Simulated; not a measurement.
# NaRu: one candidate of a structure search

Aim: relax a trial structure of NaRu and see where it ends.

Program: an electronic-structure code. Level of theory: DFT PBE, scalar-relativistic, plane waves, PAW. These are calculated values, not measurements.

## (1) Starting point

Symmetry: Pm-3m, No. 221, cubic system. The conventional cell has a = 3.458 Å, b = 3.458 Å, c = 3.458 Å, α = 90.00°, β = 90.00°, γ = 90.00°. Around Na (site symmetry m-3m) lie 8 Ru at 2.99 Å. Around Ru (site symmetry m-3m) lie 8 Na at 2.99 Å.

As a file:

```
CELL_PARAMETERS angstrom
2.44549 1.41190 1.99572
-2.44549 1.41190 1.99572
0.00000 -2.82381 1.99572
ATOMIC_POSITIONS crystal
Na 0.50000 0.50000 0.50000
Ru 0.00000 0.00000 0.00000
```

Recipe of the guess: random cell by space group and Wyckoff sites (R-3m, No. 166). The dimensions are guesses.

## (2) Probe: one point on a coarse mesh

input.yaml reads:

```yaml
crystal:
  lattice:
    - [2.44549006, 1.41190434, 1.99572028]
    - [-2.44549006, 1.41190434, 1.99572028]
    - [0.0, -2.82380868, 1.99572028]
  atoms:
    - { symbol: Na, position: [0.5, 0.5, 0.5] }
    - { symbol: Ru, position: [0.0, 0.0, 0.0] }
basis:
  ecutwfc: 420
kpoints:
  mp_grid: { grid: [6, 6, 6] }
hamiltonian:
  xc: pbe
scf:
  occupations: { method: gaussian, width: 0.1 }
  lower_state_search: "off"
output:
  forces: true
  stress: true
  eigenvalues: true
```

The run is started by

```
$ dft run input.yaml --threads 1 --pin off --max-ram 2048MiB --backend cpu --events-out ev --progress --plain --runs-dir out
```

Log, shortened:

```text
Warning: RAYON_NUM_THREADS=1 ignored (pool sized by the plan → 1); use --threads N
[...]
Pseudopotentials: kind: paw
Pseudopotential: Na, paw, valence charge 9, recommended cutoff 420 eV (normal), Na.paw
Pseudopotential: Ru, paw, valence charge 16, recommended cutoff 420 eV (normal), Ru.paw
Functional definition: PBE
[...]
Crystal: 2 atoms, lattice volume = 41.345 Å³
Basis set: ecut = 420 eV, 799 PW (Γ), exchange–correlation on 48×48×48 points (8 copies of the dense FFT grid, shifted against one another)
Bands: 17, of which v1, the nominal top of the filled ones, is band 13 counted from 1 (12 counted from 0)
Symmetry: 12 space group operations
Space group: R-3m (ITA 166), of the structure as read, at distance tolerance 3.5e-5 Å
[...]
SCF converged after 7 iterations
Free energy (F): -7361.778511 eV
[...]
E sigma→0 (E₀):  -7361.757555 eV
Entropy (-TS):   -0.041912 eV (-20.956 meV/atom)
Fermi energy:    8.300293 eV
[...]
--- Forces (eV/Å), atoms counted from 1 ---
  atom   1  Na     0.00000000     0.00000000     0.00000000
  atom   2  Ru     0.00000000     0.00000000     0.00000000
[...]
--- Stress (GPa, compression-positive) ---
       -7.305839      -0.000000      -0.000000
       -0.000000      -7.305839      -0.000000
       -0.000000      -0.000000      -7.265922
  P = ⅓ Tr σ = -7.2925 GPa (-72.925 kbar)
--- Band table (eV; the first three rows and the last of 32) ---
  k-point 0: bands = ["-63.1321", "-42.3135", "-33.1365", "-33.1365", "-33.1363", "-14.2328", "-14.2327", "-14.2327", "4.1598", "6.7583", "6.7583", "8.5577", "8.5583", "8.5583", "16.9076", "16.9076", "16.9077"]
[...]
```

Run time: 0.72 s. Hardware: 1 thread of Intel Xeon 6975P-C (Granite Rapids), shared host; peak memory 0.35 GiB.

From the probe: pressure -7.3 GPa, largest force 0.00 eV/Å, gap on this mesh none (metal). A cheap, loose relaxation comes first.

## (3) Rough relaxation on the coarse mesh

input.yaml, as its differences from that of step 2:

```diff
@@ -21 +21,6 @@
   eigenvalues: true
+relax:
+  adjacent_minimum: "off"
+  f_tol: 0.04
+  max_steps: 70
+  cell: { stress_tol: 0.4 }
```

The run is started by

```
$ dft run input.yaml --threads 1 --pin off --max-ram 2048MiB --backend cpu --events-out ev --progress --plain --runs-dir out
```

Log:

```text
Warning: RAYON_NUM_THREADS=1 ignored (pool sized by the plan → 1); use --threads N
Engine: dft, x86_64-unknown-linux-gnu
Pseudopotentials: kind: paw
Pseudopotential: Na, paw, valence charge 9, recommended cutoff 420 eV (normal), Na.paw
Pseudopotential: Ru, paw, valence charge 16, recommended cutoff 420 eV (normal), Ru.paw
Functional definition: PBE
  parameter kappa = 0.804
  parameter beta = 0.06672455060314922
  exchange = pbe_x(kappa = kappa, mu = beta*pi^2/3)
  correlation = pbe_c(beta = beta)
Crystal: 2 atoms, lattice volume = 41.345 Å³
Basis set: ecut = 420 eV, 799 PW (Γ), exchange–correlation on 48×48×48 points (8 copies of the dense FFT grid, shifted against one another)
Bands: 17, of which v1, the nominal top of the filled ones, is band 13 counted from 1 (12 counted from 0)
Symmetry: 12 space group operations
Space group: R-3m (ITA 166), of the structure as read, at distance tolerance 3.5e-5 Å
k-points: 32 of 216
Non-local potential: Na, projectors of the file, l = 0: 3, l = 1: 2, l = 2: 1
Non-local potential: Ru, projectors of the file, l = 0: 3, l = 1: 2, l = 2: 2, l = 3: 1
PAW form: soft (Blöchl's): semilocal exchange-correlation on the pseudo side does not see the compensation charge
PAW one-centre angular grid: Na, 110 points (default); XC on 64 Gauss nodes
PAW one-centre angular grid: Ru, 590 points (default); XC on 64 Gauss nodes
Initial density: superposition of atomic densities (neutral atoms: chi_scale 0, normalization atom), corrected by the library's trained network
Initial wavefunctions: pseudopotential atomic-orbital guess
Functional: x = pbe(κ = 0.804, μ = 0.2195149727645171), c = pbe(β = 0.06672455060314922)
SCF iter   1: F=—  HF=-7361.779531 eV  |F-HF|=—  |Δ(HF+E_count)|=         —  Δρ=6.61e-3  dr2=6.96e-3  ethr=1.77e-3  ⟨swp⟩=4.9  Hψ=2402  notcnv=0
preconditioner: auto → none  [metal: Δε(μ)=0.027 eV  Ē_g=5.603 eV  σ=0.100 eV  W_gap=0.15  n_scr=6 (ndim 8)  ℏωp=17.3 eV  f_vac=0.000  D(μ)=8.38/eV (n_scr^D=170)  sad-step TF]
SCF iter   2: F=—  HF=-7361.778822 eV  |F-HF|=—  |Δ(HF+E_count)|=   7.09e-4  Δρ=3.39e-3  dr2=2.41e-3  ethr=2.79e-5  ⟨swp⟩=1.4  Hψ=826  notcnv=0
SCF iter   3: F=—  HF=-7361.778489 eV  |F-HF|=—  |Δ(HF+E_count)|=   3.33e-4  Δρ=2.45e-4  dr2=2.61e-5  ethr=9.62e-6  ⟨swp⟩=2.0  Hψ=679  notcnv=0
SCF iter   4: F=—  HF=-7361.778511 eV  |F-HF|=—  |Δ(HF+E_count)|=   2.29e-5  Δρ=8.71e-5  dr2=3.43e-6  ethr=1.04e-7  ⟨swp⟩=2.3  Hψ=833  notcnv=0
SCF iter   5: F=—  HF=-7361.778511 eV  |F-HF|=—  |Δ(HF+E_count)|=   6.97e-7  Δρ=3.41e-5  dr2=2.04e-7  ethr=1.37e-8  ⟨swp⟩=2.1  Hψ=900  notcnv=0
SCF iter   6: F=—  HF=-7361.778511 eV  |F-HF|=—  |Δ(HF+E_count)|=   6.46e-9  Δρ=3.62e-5  dr2=2.34e-7  ethr=4.00e-10  ⟨swp⟩=4.5  Hψ=2027  notcnv=0
SCF iter   7: F=-7361.778511 eV  HF=-7361.778511 eV  |F-HF|=8.76e-10  |Δ(HF+E_count)|=   4.61e-8  Δρ=2.82e-6  dr2=1.58e-9  ethr=4.00e-10  ⟨swp⟩=3.0  Hψ=1817  notcnv=0
SCF 1 converged in 7 iterations: F = -7361.778511 eV  dr2 = 1.58e-9
relax step   1: F+E_penalty+E_count = -7361.77851074 eV  Δ(F+E_penalty+E_count) = +0.000e0 eV  max|allowed force component| = 5.049e-29 eV/Å  Δτ_max = 0.0000 Å  P = -7.293 GPa  Ω = 41.345 Å³  (7 SCF iters, dr2 threshold 1.00e-7 eV, accepted)
Crystal: 2 atoms, lattice volume = 35.604 Å³
Basis set: ecut = 420 eV, 739 PW (Γ), exchange–correlation on 48×48×48 points (8 copies of the dense FFT grid, shifted against one another)
Initial density: handed on by an earlier stage of this run
Initial wavefunctions: those handed on with the density
iter 1 solved again at ethr=5.96e-4 eV; its pass at ethr=3.10e-3 eV (dr2=1.49e-1 eV) is discarded
SCF iter   1: F=—  HF=-7361.985949 eV  |F-HF|=—  |Δ(HF+E_count)|=         —  Δρ=1.65e-2  dr2=1.49e-1  ethr=5.96e-4  ⟨swp⟩=1.0  Hψ=3172  notcnv=0
preconditioner: auto → none  [metal: Δε(μ)=0.005 eV  Ē_g=14.948 eV  σ=0.100 eV  W_gap=0.03  n_scr=6 (ndim 8)  ℏωp=24.1 eV  f_vac=0.000  D(μ)=7.14/eV (n_scr^D=122)]
SCF iter   2: F=—  HF=-7361.960439 eV  |F-HF|=—  |Δ(HF+E_count)|=   2.55e-2  Δρ=5.30e-3  dr2=1.71e-2  ethr=5.96e-4  ⟨swp⟩=2.0  Hψ=681  notcnv=0
SCF iter   3: F=—  HF=-7361.957033 eV  |F-HF|=—  |Δ(HF+E_count)|=   3.41e-3  Δρ=1.02e-3  dr2=6.34e-4  ethr=6.85e-5  ⟨swp⟩=1.9  Hψ=599  notcnv=0
SCF iter   4: F=—  HF=-7361.956908 eV  |F-HF|=—  |Δ(HF+E_count)|=   1.25e-4  Δρ=1.42e-4  dr2=2.64e-6  ethr=2.54e-6  ⟨swp⟩=1.9  Hψ=660  notcnv=0
SCF iter   5: F=—  HF=-7361.956885 eV  |F-HF|=—  |Δ(HF+E_count)|=   2.32e-5  Δρ=6.14e-5  dr2=5.70e-7  ethr=1.06e-8  ⟨swp⟩=2.1  Hψ=941  notcnv=0
SCF iter   6: F=-7361.956884 eV  HF=-7361.956884 eV  |F-HF|=2.56e-8  |Δ(HF+E_count)|=   1.89e-7  Δρ=1.78e-5  dr2=4.64e-8  ethr=8.00e-10  ⟨swp⟩=5.1  Hψ=2411  notcnv=0
SCF 2 converged in 6 iterations: F = -7361.956884 eV  dr2 = 4.64e-8
relax step   2: F+E_penalty+E_count = -7361.95688430 eV  Δ(F+E_penalty+E_count) = -1.784e-1 eV  max|allowed force component| = 4.207e-30 eV/Å  Δτ_max = 0.0000 Å  P = -1.708 GPa  Ω = 35.604 Å³  energy of the carried Pulay correction = +8.408e-4 eV  (6 SCF iters, dr2 threshold 2.00e-7 eV, accepted)
Crystal: 2 atoms, lattice volume = 34.157 Å³
Basis set: ecut = 420 eV, 691 PW (Γ), exchange–correlation on 48×48×48 points (8 copies of the dense FFT grid, shifted against one another)
iter 1 solved again at ethr=3.52e-5 eV; its pass at ethr=3.10e-3 eV (dr2=8.79e-3 eV) is discarded
SCF iter   1: F=—  HF=-7361.963416 eV  |F-HF|=—  |Δ(HF+E_count)|=         —  Δρ=4.09e-3  dr2=8.47e-3  ethr=3.52e-5  ⟨swp⟩=1.1  Hψ=2981  notcnv=0
preconditioner: auto → none  [metal: Δε(μ)=0.038 eV  Ē_g=15.073 eV  σ=0.100 eV  W_gap=0.21  n_scr=6 (ndim 8)  ℏωp=24.6 eV  f_vac=0.000  D(μ)=6.27/eV (n_scr^D=92)]
SCF iter   2: F=—  HF=-7361.961929 eV  |F-HF|=—  |Δ(HF+E_count)|=   1.49e-3  Δρ=1.35e-3  dr2=9.71e-4  ethr=3.39e-5  ⟨swp⟩=1.2  Hψ=555  notcnv=0
SCF iter   3: F=—  HF=-7361.961739 eV  |F-HF|=—  |Δ(HF+E_count)|=   1.90e-4  Δρ=2.64e-4  dr2=3.74e-5  ethr=3.88e-6  ⟨swp⟩=2.0  Hψ=622  notcnv=0
SCF iter   4: F=—  HF=-7361.961708 eV  |F-HF|=—  |Δ(HF+E_count)|=   3.04e-5  Δρ=4.09e-5  dr2=2.02e-7  ethr=1.50e-7  ⟨swp⟩=2.1  Hψ=863  notcnv=0
iter 5 did not close the SCF: its close was put off for the readings that it lacked (scf_convergence_deferred on its scf_iter line)
SCF iter   5: F=-7361.961708 eV  HF=-7361.961708 eV  |F-HF|=5.16e-8  |Δ(HF+E_count)|=   8.41e-8  Δρ=2.29e-5  dr2=7.93e-8  ethr=8.08e-10  ⟨swp⟩=2.0  Hψ=912  notcnv=0
SCF iter   6: F=-7361.961708 eV  HF=-7361.961708 eV  |F-HF|=8.99e-9  |Δ(HF+E_count)|=   1.43e-8  Δρ=9.61e-6  dr2=1.39e-8  ethr=3.17e-10  ⟨swp⟩=2.0  Hψ=2022  notcnv=0
SCF 3 converged in 6 iterations: F = -7361.961708 eV  dr2 = 1.39e-8
relax step   3: F+E_penalty+E_count = -7361.96170817 eV  Δ(F+E_penalty+E_count) = -4.824e-3 eV  max|allowed force component| = 1.516e-28 eV/Å  Δτ_max = 0.0000 Å  P = +0.791 GPa  Ω = 34.157 Å³  energy of the carried Pulay correction = +1.073e-3 eV  (6 SCF iters, dr2 threshold 2.00e-7 eV, accepted)
Crystal: 2 atoms, lattice volume = 34.602 Å³
iter 1 solved again at ethr=2.91e-6 eV; its pass at ethr=3.10e-3 eV (dr2=7.27e-4 eV) is discarded
SCF iter   1: F=—  HF=-7361.962841 eV  |F-HF|=—  |Δ(HF+E_count)|=         —  Δρ=1.25e-3  dr2=8.06e-4  ethr=2.91e-6  ⟨swp⟩=2.1  Hψ=3040  notcnv=0
preconditioner: auto → none  [metal: Δε(μ)=0.037 eV  Ē_g=14.975 eV  σ=0.100 eV  W_gap=0.21  n_scr=6 (ndim 8)  ℏωp=24.4 eV  f_vac=0.000  D(μ)=6.11/eV (n_scr^D=92)]
SCF iter   2: F=—  HF=-7361.962701 eV  |F-HF|=—  |Δ(HF+E_count)|=   1.40e-4  Δρ=4.03e-4  dr2=8.71e-5  ethr=2.91e-6  ⟨swp⟩=1.5  Hψ=584  notcnv=0
SCF iter   3: F=—  HF=-7361.962663 eV  |F-HF|=—  |Δ(HF+E_count)|=   3.78e-5  Δρ=8.43e-5  dr2=3.95e-6  ethr=3.49e-7  ⟨swp⟩=1.9  Hψ=596  notcnv=0
iter 4 did not close the SCF: its close was put off for the readings that it lacked (scf_convergence_deferred on its scf_iter line)
SCF iter   4: F=-7361.962662 eV  HF=-7361.962662 eV  |F-HF|=1.74e-9  |Δ(HF+E_count)|=   7.74e-7  Δρ=1.41e-5  dr2=2.70e-8  ethr=1.58e-8  ⟨swp⟩=1.9  Hψ=644  notcnv=0
iter 5 did not close the SCF: its close was put off for the readings that it lacked (scf_convergence_deferred on its scf_iter line)
SCF iter   5: F=-7361.962662 eV  HF=-7361.962662 eV  |F-HF|=1.28e-8  |Δ(HF+E_count)|=   1.01e-8  Δρ=1.15e-5  dr2=1.92e-8  ethr=1.08e-10  ⟨swp⟩=2.0  Hψ=937  notcnv=0
SCF iter   6: F=-7361.962662 eV  HF=-7361.962662 eV  |F-HF|=2.55e-10  |Δ(HF+E_count)|=   4.58e-9  Δρ=1.55e-6  dr2=3.68e-10  ethr=7.68e-11  ⟨swp⟩=1.9  Hψ=1627  notcnv=0
SCF 4 converged in 6 iterations: F = -7361.962662 eV  dr2 = 3.68e-10
relax step   4: F+E_penalty+E_count = -7361.96266233 eV  Δ(F+E_penalty+E_count) = -9.542e-4 eV  max|allowed force component| = 1.513e-28 eV/Å  Δτ_max = 0.0000 Å  P = -0.043 GPa  Ω = 34.602 Å³  energy of the carried Pulay correction = +1.001e-3 eV  (6 SCF iters, dr2 threshold 2.00e-7 eV, accepted)
Initial wavefunctions: pseudopotential atomic-orbital guess (no wavefunctions were taken with the density)
iter 1 solved again at ethr=3.70e-8 eV; its pass at ethr=3.10e-3 eV (dr2=9.25e-6 eV) is discarded
SCF iter   1: F=—  HF=-7361.961065 eV  |F-HF|=—  |Δ(HF+E_count)|=         —  Δρ=3.90e-4  dr2=7.81e-6  ethr=3.70e-8  ⟨swp⟩=3.0  Hψ=3978  notcnv=0
preconditioner: auto → none  [metal: Δε(μ)=0.037 eV  Ē_g=14.983 eV  σ=0.100 eV  W_gap=0.21  n_scr=6 (ndim 8)  ℏωp=24.4 eV  f_vac=0.000  D(μ)=6.18/eV (n_scr^D=92)]
SCF iter   2: F=—  HF=-7361.961047 eV  |F-HF|=—  |Δ(HF+E_count)|=   1.85e-5  Δρ=1.81e-4  dr2=1.42e-6  ethr=3.12e-8  ⟨swp⟩=2.0  Hψ=948  notcnv=0
SCF iter   3: F=—  HF=-7361.961047 eV  |F-HF|=—  |Δ(HF+E_count)|=   1.20e-7  Δρ=2.81e-5  dr2=3.62e-8  ethr=5.67e-9  ⟨swp⟩=2.5  Hψ=921  notcnv=0
SCF iter   4: F=—  HF=-7361.961047 eV  |F-HF|=—  |Δ(HF+E_count)|=   7.14e-8  Δρ=4.24e-6  dr2=3.24e-9  ethr=1.45e-10  ⟨swp⟩=2.0  Hψ=945  notcnv=0
iter 5 did not close the SCF: its close was put off for the readings that it lacked (scf_convergence_deferred on its scf_iter line)
SCF iter   5: F=-7361.961047 eV  HF=-7361.961047 eV  |F-HF|=3.26e-10  |Δ(HF+E_count)|=   1.61e-9  Δρ=1.98e-6  dr2=5.21e-10  ethr=1.29e-11  ⟨swp⟩=3.0  Hψ=974  notcnv=0
SCF iter   6: F=-7361.961047 eV  HF=-7361.961047 eV  |F-HF|=5.18e-11  |Δ(HF+E_count)|=  9.19e-11  Δρ=7.41e-7  dr2=8.08e-11  ethr=2.09e-12  ⟨swp⟩=2.2  Hψ=2027  notcnv=0
SCF 5 converged in 6 iterations: F = -7361.961047 eV  dr2 = 8.08e-11
relax step   5: F+E_penalty+E_count = -7361.96104674 eV  Δ(F+E_penalty+E_count) = +1.616e-3 eV  max|allowed force component| = 1.514e-28 eV/Å  Δτ_max = 0.0000 Å  P = -0.022 GPa  Ω = 34.602 Å³  stress off target by 2.25e-2 GPa  SCF on the basis re-selected at this cell (its energy is not comparable with the rows above)  (6 SCF iters)
basis re-selected at this cell: Δ(F+E_penalty+E_count) = +1.616e-3 eV, ΔP = +0.020 GPa vs the last step (what re-selecting the basis moved, of the pressure what is left beyond the Pulay correction that the steps carried, after the strain that the cell walked since its last selection, with what the two solves' SCF thresholds leave and, on support functions, any second-order correction that the steps lacked; it is no measure of the basis error at this ecutwfc). This SCF's stress stands 2.25e-2 GPa from its target on what of the cell is left free (relax.cell.stress_tol is 4.00e-1 GPa) and its largest allowed force component is 1.51e-28 eV/Å (relax.f_tol is 4.00e-2 eV/Å): within both
SCF converged after 6 iterations
Free energy (F): -7361.961047 eV
Harris-Foulkes:  -7361.961047 eV  (|F-HF|=5.18e-11)
Internal energy: -7361.930151 eV  (E = F + TS)
E sigma→0 (E₀):  -7361.945599 eV
Entropy (-TS):   -0.030896 eV (-15.448 meV/atom)
Fermi energy:    10.717779 eV
--- Per-component energies (eV) ---
  E_band       = -370.921343
  E_kinetic    = 636.653767
  E_local      = -2852.054638  (includes V_loc(G=0)·N_el)
  E_nonlocal   = 464.130154
  E_hartree    = 965.135165
  E_xc         = -227.164828
  E_vxc        = -285.978579  (∫ρ·V_xc dr)
  E_paw        = -3725.719821  (= ΣΔE_a)
  E_vpaw       = -263.942137  (= ΣTr[D̂ρ^β])
  E_aug_tail   = -0.000195  (compensation charges beyond the density's cutoff)
  E_ewald      = -2622.909755
  E_smearing   = -0.030896  (= −TS)
  E_closure    = -0.000000  (closes the sum)
  Σ components = -7361.961047   (vs F -7361.961047, Δ=0.00e0)
--- Forces (eV/Å), atoms counted from 1 ---
  atom   1  Na     0.00000000     0.00000000     0.00000000
  atom   2  Ru    -0.00000000     0.00000000     0.00000000
  max |Σ_I F_I| component: 2.72e-28 eV/Å
--- Stress (GPa, compression-positive) ---
       -0.022513      -0.000000      -0.000000
       -0.000000      -0.022513       0.000000
       -0.000000      -0.000000      -0.022118
  P = ⅓ Tr σ = -0.0224 GPa (-0.224 kbar)
--- Band table (eV; the first three rows and the last of 32) ---
  k-point 0: bands = ["-60.7723", "-39.8224", "-30.7672", "-30.7672", "-30.7672", "-11.7377", "-11.7377", "-11.7377", "6.0114", "8.6762", "8.6762", "11.0768", "11.0768", "11.0768", "20.4157", "20.4157", "20.4157"]
  k-point 1: bands = ["-60.7712", "-39.8214", "-30.7854", "-30.7656", "-30.7656", "-11.7632", "-11.7368", "-11.7368", "6.4592", "8.7644", "8.9307", "10.8592", "10.8592", "11.1026", "17.9609", "20.9374", "20.9374"]
  k-point 2: bands = ["-60.7690", "-39.8195", "-30.8216", "-30.7625", "-30.7625", "-11.8139", "-11.7352", "-11.7352", "7.5178", "8.9501", "9.6605", "10.4676", "10.4676", "11.1547", "14.8404", "21.4291", "22.0516"]
  k-point 31: bands = ["-60.7591", "-39.8085", "-30.8273", "-30.8273", "-30.8272", "-11.8146", "-11.8146", "-11.8146", "8.9752", "8.9752", "8.9752", "11.8881", "11.8881", "15.7681", "15.7681", "15.7681", "20.0344"]
--- Relaxed structure (4 steps of the walk, 4 accepted, 1 SCFs on fresh bases) ---
  F+E_penalty+E_count = -7361.96104674 eV   max|allowed force component| = 1.514e-28 eV/Å   (the final SCF, on the basis selected at the relaxed cell)
  cell:  # Å, volume = 34.6024 Å³
    - [2.3042046064571613, 1.3303331498060178, 1.8813690837659638]
    - [-2.3042046064571613, 1.3303331498060178, 1.8813690837659638]
    - [-2.944077675859765e-17, -2.6606662996120356, 1.8813690837659638]
  atoms:
    - { symbol: Na, position: [0.49999999999999994, 0.49999999999999994, 0.49999999999999994] }
    - { symbol: Ru, position: [3.4305895076317817e-34, 3.4305895076317817e-34, 3.4305895076317817e-34] }
```

It took 3.6 s on 1 thread of Intel Xeon 6975P-C (Granite Rapids), shared host; peak memory 0.37 GiB.

The steps of the relaxation:

```csv
step,E - E(step 1) (eV/cell),largest force component (eV/Å),pressure (GPa),volume (Å³)
1,0.0000,0.0000,-7.29,41.34
2,-0.1784,0.0000,-1.71,35.60
3,-0.1832,0.0000,0.79,34.16
4,-0.1842,0.0000,-0.04,34.60
5,-0.1825,0.0000,-0.02,34.60
```

Step 1 is the start. Step 5 repeats the geometry before it on a plane-wave basis chosen anew for that cell, so its energy need not be comparable with the rows above.

|  | before | after | change |
| --- | --- | --- | --- |
| a (Å) | 3.458 | 3.259 | -5.8 % |
| b (Å) | 3.458 | 3.259 | -5.8 % |
| c (Å) | 3.458 | 3.259 | -5.8 % |
| α (°) | 90.02 | 90.00 | 0.0 % |
| β (°) | 90.02 | 90.00 | 0.0 % |
| γ (°) | 90.02 | 90.00 | 0.0 % |
| volume (Å³/atom) | 20.67 | 17.30 | -16.3 % |
| shortest distance (Å) | 2.994 | 2.822 | -5.7 % |
| space group (0.01 Å) | Pm-3m | Pm-3m | same |

## (4) Spin check on a coarse mesh

input.yaml reads:

```yaml
crystal:
  lattice:
    - [3.2586338836, 0.0, 0.0]
    - [0.0, 3.2586338836, 0.0]
    - [0.0, 0.0, 3.2586338836]
  atoms:
    - { symbol: Na, position: [0.5, 0.5, 0.5] }
    - { symbol: Ru, position: [0.0, 0.0, 0.0], spin: 1.0 }
basis:
  ecutwfc: 420
kpoints:
  mp_grid: { grid: [6, 6, 6] }
hamiltonian:
  xc: pbe
scf:
  occupations: { method: gaussian, width: 0.1 }
  lower_state_search: "off"
output:
  forces: true
  stress: true
  eigenvalues: true
  populations: true
magnetization:
  spin_polarized: true
```

The run is started by

```
$ dft run input.yaml --threads 1 --pin off --max-ram 2048MiB --backend cpu --events-out ev --progress --plain --runs-dir out
```

Log, shortened:

```text
[...]
SCF converged after 12 iterations
Magnetization: 1.9537 μB (13.4768 up, 11.5232 down)
Absolute magnetization: 1.9900 μB (∫|ρ↑−ρ↓|, with the PAW one-centre terms)
Spin contamination: 0.0176 ħ² per cell (⟨S²⟩ above its minimum at these occupations)
Per-site moments (μB) at R_I (Å): [(0.002792784387596363, 1.1640996364925167), (1.7750196269307401, 1.1640996364925167)]
Free energy (F): -7362.212727 eV
[...]
  P = ⅓ Tr σ = 2.6976 GPa (26.976 kbar)
--- Band table (eV; the first three rows and the last of 40) ---
  k-point 0 ↑: bands = ["-61.4947", "-39.7820", "-31.5208", "-31.5208", "-31.5208", "-11.6969", "-11.6969", "-11.6969", "5.8441", "8.1922", "8.1922", "10.2739", "10.2739", "10.2739", "20.2044", "20.2044", "20.2044"]
[...]
--- Löwdin populations: 2 sites ---
  site symbol       q [e]    m [muB]
     0     Na      8.6083    -0.0172
     1     Ru     16.2915     1.9813
  spilling = 0.004009 (of n_electrons = 25.000000)
```

Wall time 1.2 s (1 thread of Intel Xeon 6975P-C (Granite Rapids), shared host); peak memory 0.34 GiB.

Site by site:

```csv
atom,moment in the atom's sphere (μB),Löwdin electrons
Na1,0.00,8.61
Ru2,1.78,16.29
```

The same cell is solved with trial moments on Ru. The largest site moment that stays is 1.78 μB and the cell's total 1.95 μB. The workflow keeps spin only above 0.25 μB on a site, so spin is kept from here on.

(Continued in part 2 of 3.)
